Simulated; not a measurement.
# NiRuO4: the cost of one run

Program: an electronic-structure code. Level of theory: DFT PBE, scalar-relativistic, plane waves, PAW. These are calculated values, not measurements.

### 1 The structure to begin with

The structure is tetragonal, space group I4_1/amd (No. 141). The conventional cell has a = 6.429 Å, b = 6.429 Å, c = 5.822 Å, α = 90.00°, β = 90.00°, γ = 90.00°. Ni (site symmetry -4m2) has 8 O at 2.07 to 2.21 Å in its first shell of neighbours. Ru (site symmetry -4m2) has 4 O at 1.58 Å in its first shell of neighbours. Around O (site symmetry m) lie 1 Ru at 1.58 Å and 2 Ni at 2.07 to 2.21 Å.

As a file:

```
CELL_PARAMETERS angstrom
-3.21439 3.21439 2.91086
3.21439 -3.21439 2.91086
3.21439 3.21439 -2.91086
ATOMIC_POSITIONS crystal
Ni 0.75000 0.25000 0.50000
Ni 0.00000 0.00000 0.00000
Ru 0.25000 0.75000 0.50000
Ru 0.50000 0.50000 0.00000
O 0.13680 0.32110 0.81570
O 0.07110 0.75540 0.68430
O 0.50540 0.32110 0.18430
O 0.07110 0.38680 0.31570
O 0.61320 0.92890 0.68430
O 0.67890 0.86320 0.18430
O 0.24460 0.92890 0.31570
O 0.67890 0.49460 0.81570
```

(A quick probe on a coarse mesh, which set the mesh and smearing, is not shown.)

### 3 Rough relaxation on the coarse mesh

Contents of input.yaml:

```yaml
crystal:
  lattice:
    - [-3.2143902952, 3.2143902952, 2.9108559963]
    - [3.2143902952, -3.2143902952, 2.9108559963]
    - [3.2143902952, 3.2143902952, -2.9108559963]
  atoms:
    - { symbol: Ni, position: [0.75, 0.25, 0.5], spin: 0.94 }
    - { symbol: Ni, position: [0.0, 0.0, 0.0], spin: 0.94 }
    - { symbol: Ru, position: [0.25, 0.75, 0.5] }
    - { symbol: Ru, position: [0.5, 0.5, 0.0] }
    - { symbol: O, position: [0.1368, 0.3211, 0.8157] }
    - { symbol: O, position: [0.0711, 0.7554, 0.6843] }
    - { symbol: O, position: [0.5054, 0.3211, 0.1843] }
    - { symbol: O, position: [0.0711, 0.3868, 0.3157] }
    - { symbol: O, position: [0.6132, 0.9289, 0.6843] }
    - { symbol: O, position: [0.6789, 0.8632, 0.1843] }
    - { symbol: O, position: [0.2446, 0.9289, 0.3157] }
    - { symbol: O, position: [0.6789, 0.4946, 0.8157] }
basis:
  ecutwfc: 420
kpoints:
  mp_grid: { grid: [4, 4, 4] }
hamiltonian:
  xc: pbe
scf:
  occupations: { method: gaussian, width: 0.1 }
  lower_state_search: "off"
output:
  forces: true
  stress: true
  eigenvalues: true
  populations: true
magnetization:
  spin_polarized: true
relax:
  adjacent_minimum: "off"
  f_tol: 0.04
  max_steps: 70
  cell: { stress_tol: 0.4 }
```

The run is started by

```
$ dft run input.yaml --threads 1 --pin off --max-ram 2560MiB --backend cpu --events-out ev --progress --plain --runs-dir out
```

**Question.** How long does this run take on 1 thread of Arm Neoverse V2, shared host, and how much memory does it need?

About 11 min, with a peak of 0.96 GiB.
